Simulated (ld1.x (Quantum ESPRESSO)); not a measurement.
**A TM potential for Sc, from input to tests**

Do these settings give a usable potential? It is generated, then checked for transferability, scattering, ghosts and hardness.

Program: ld1.x (Quantum ESPRESSO) 7.5. Reference atom: PBEsol, scalar-relativistic, spherical and spin-unpolarised. All values are calculated.

## 1. The design

Typed settings, in words:

```
element                 : scandium (Sc, Z = 21)
type                    : norm-conserving Troullier–Martins (Kleinman–Bylander form)
frozen core             : [Ar]
valence charge          : 3
reference configuration : 3d1.5 4s1.5 4p0
partial waves           : 4s (bound): rc 3.35 bohr; 4p (bound, empty): rc 1.25 bohr; 3d (bound): rc 1.70 bohr
local potential         : the d channel
core correction         : a·sin(br)/r model core, default radius (core density twice the valence density)
```

The nodes and maxima of the atom's own shells, from an earlier all-electron run, set the scale for the radii.

All-electron outer shells of the reference configuration (PBEsol, scalar-relativistic, ld1.x):

| shell | level (eV) | outermost node (bohr) | outermost maximum (bohr) |
| --- | --- | --- | --- |
| 3s | -53.16 | 0.42 | 0.93 |
| 3p | -31.92 | 0.39 | 0.97 |
| 4s | -3.81 | 1.34 | 3.22 |
| 3d | -2.09 | – | 1.13 |
| 4p | -1.26 | 1.51 | 4.23 |

## 2. The generation run

Contents of Sc.in:

```
 &input
   title='Sc', zed=21., rel=1, dft='PBESOL', iswitch=3,
   config='[Ar] 3d1.5 4s1.5 4p0',
   nld=3, rlderiv=3.65, eminld=-2.0, emaxld=5.0, deld=0.02
 /
 &inputp
   pseudotype=2, tm=.true., lloc=2,
   nlcc=.true.,
   file_pseudopw='Sc.UPF', file_wfcaegen='ae.wfc', file_wfcncgen='nc.wfc', file_beta='beta', file_chi='chi'
 /
3
4S  1  0   1.50   0.00  3.35  3.35  0.0
4P  2  1   0.00   0.00  1.25  1.25  0.0
3D  3  2   1.50   0.00  1.70  1.70  0.0
 &test
   configts(1)='3d1.5 4s1.5 4p0'
 /
```

Launch:

```bash
$ ld1.x < Sc.in > Sc.out
```

What the program wrote to Sc.out (without the banner and most projector matrices):

```text
     Program LD1 v.7.5
     --------------------------- All-electron run ----------------------------

     Sc
     scalar relativistic calculation

     atomic number is 21.00
     dft =PBESOL   lsd =0 sic =0 latt =0  beta=0.20 tr2=1.0E-14
     Exchange-correlation= PBESOL
                           (   1   4  10   8   0   0   0)
     mesh =1173 r(mesh) = 100.03074 a.u. xmin = -7.00 dx = 0.01250
     1 Ry =  13.60569312 eV, c = 137.03599908

     n l     nl                  e(Ry)          e(Ha)          e(eV)
     1 0     1S 1( 2.00)      -322.6547      -161.3273     -4389.9405
     2 0     2S 1( 2.00)       -34.6684       -17.3342      -471.6881
     2 1     2P 1( 6.00)       -28.3707       -14.1854      -386.0034
     3 0     3S 1( 2.00)        -3.9069        -1.9535       -53.1565
     3 1     3P 1( 6.00)        -2.3460        -1.1730       -31.9196
     3 2     3D 1( 1.50)        -0.1538        -0.0769        -2.0920
     4 0     4S 1( 1.50)        -0.2797        -0.1399        -3.8062
     4 1     4P 1( 0.00)        -0.0928        -0.0464        -1.2626

     final scf error:  9.4E-15 reached in  34 iterations

     Etot =   -1526.242340 Ry,    -763.121170 Ha,  -20765.584910 eV

     Ekin =    1537.603274 Ry,     768.801637 Ha,   20920.158291 eV
     Encl =   -3630.030407 Ry,   -1815.015204 Ha,  -49389.079746 eV
     Eh   =     642.194395 Ry,     321.097197 Ha,    8737.499863 eV
     Exc  =     -76.009602 Ry,     -38.004801 Ha,   -1034.163318 eV

     normalization and overlap integrals

     s(1S/1S) =  1.000000  <r> =   0.0731  <r2> =    0.0072  r(max) =   0.0476
     s(2S/2S) =  1.000000  <r> =   0.3439  <r2> =    0.1399  r(max) =   0.2845
     s(2P/2P) =  1.000000  <r> =   0.3079  <r2> =    0.1171  r(max) =   0.2329
     s(3S/3S) =  1.000000  <r> =   1.0799  <r2> =    1.3472  r(max) =   0.9328
     s(3P/3P) =  1.000000  <r> =   1.1778  <r2> =    1.6393  r(max) =   0.9685
     s(3D/3D) =  1.000000  <r> =   2.0941  <r2> =    6.2680  r(max) =   1.1252
     s(4S/4S) =  1.000000  <r> =   3.8395  <r2> =   16.9913  r(max) =   3.2155
     s(4P/4P) =  1.000000  <r> =   5.3060  <r2> =   33.1233  r(max) =   4.2333

     ------------------------ End of All-electron run ------------------------

     --------------------- Generating NC pseudopotential ---------------------

      Generating local pot.: lloc=2, matching radius rcloc =   1.7000

      Computing core charge for nlcc:

       r > 2.00 : true rho core
       r < 2.00 : rho core = a sin(br)/r    a=   1.44  b=   1.36

      Integrated core pseudo-charge :   2.69

      Wfc   4S  rcut= 3.338  Using Troullier-Martins method

      Wfc   4P  rcut= 1.259  Using Troullier-Martins method

     ------------------- End of pseudopotential generation -------------------

     [... the all-electron block is printed once more ...]


     Computing logarithmic derivative in   3.66654

       Warning: n=2, l=1 expected 0 nodes, found 1
       Setting wfc to zero for this iteration
       (This warning will only be printed once per wavefunction)

     Computing logarithmic derivative in   3.66654
     Computing the partial wave expansion
     R is outside the sphere for l=    0 j= 0.00
     R is outside the sphere for l=    1 j= 0.00
       no projector for channel:   2

     ---------------------- Testing the pseudopotential ----------------------

     Sc
     scalar relativistic calculation

     atomic number is 21.00   valence charge is  3.00
     dft =PBESOL   lsd =0 sic =0 latt =0  beta=0.20 tr2=1.0E-14
     mesh =1173 r(mesh) = 100.03074 xmin = -7.00 dx = 0.01250

     n l     nl             e AE (Ry)        e PS (Ry)    De AE-PS (Ry)
     3 2     3D   1( 1.50)       -0.15376       -0.15376       -0.00000
     1 0     4S   1( 1.50)       -0.27975       -0.27975        0.00000
     2 1     4P   1( 0.00)       -0.09280       -0.09280        0.00000

     eps = 4.1E-15  iter = 14

     Etot =   -1526.242340 Ry,    -763.121170 Ha,  -20765.584910 eV
     Etotps =    -5.112407 Ry,      -2.556203 Ha,     -69.557838 eV

     Ekin =       6.984806 Ry,       3.492403 Ha,      95.033130 eV
     Encl =     -11.832238 Ry,      -5.916119 Ha,    -160.985800 eV
     Ehrt =       2.817497 Ry,       1.408748 Ha,      38.333997 eV
     Ecxc =      -3.495062 Ry,      -1.747531 Ha,     -47.552738 eV
     (Ecc =      -1.844351 Ry,      -0.922176 Ha,     -25.093678 eV)
     Epseu=       0.412590 Ry,       0.206295 Ha,       5.613573 eV

     ---------------------- End of pseudopotential test ----------------------
```

Wall time 1.1 s (1 thread of Neoverse-V2, shared host). This counts the later configuration tests of the new file too.

All-electron and pseudo partial waves u(r) = r·R(r), from the program's wave files:

| r (bohr) | 4s AE | 4s PS |
| --- | --- | --- |
| 0.168 | 0.1136 | 0.0164 |
| 0.335 | 0.0851 | 0.0333 |
| 0.503 | -0.0975 | 0.0517 |
| 0.670 | -0.2181 | 0.0721 |
| 0.838 | -0.2418 | 0.0954 |
| 1.005 | -0.1926 | 0.1222 |
| 1.172 | -0.1033 | 0.1533 |
| 1.340 | 0.0024 | 0.1894 |
| 1.508 | 0.1084 | 0.2304 |
| 1.675 | 0.2056 | 0.2755 |
| 1.842 | 0.2907 | 0.3237 |
| 2.010 | 0.3628 | 0.3731 |
| 2.178 | 0.4215 | 0.4208 |
| 2.345 | 0.4677 | 0.4637 |
| 2.512 | 0.5030 | 0.4995 |
| 2.680 | 0.5288 | 0.5269 |
| 2.848 | 0.5461 | 0.5454 |
| 3.015 | 0.5559 | 0.5558 |
| 3.182 | 0.5594 | 0.5594 |
| 3.350 | 0.5573 | 0.5573 |
| 3.518 | 0.5506 | 0.5506 |
| 3.685 | 0.5402 | 0.5402 |
| 3.852 | 0.5266 | 0.5266 |
| 4.020 | 0.5104 | 0.5104 |
| 4.188 | 0.4922 | 0.4922 |
| 4.355 | 0.4726 | 0.4726 |

(Part 1 of 2 ends here.)
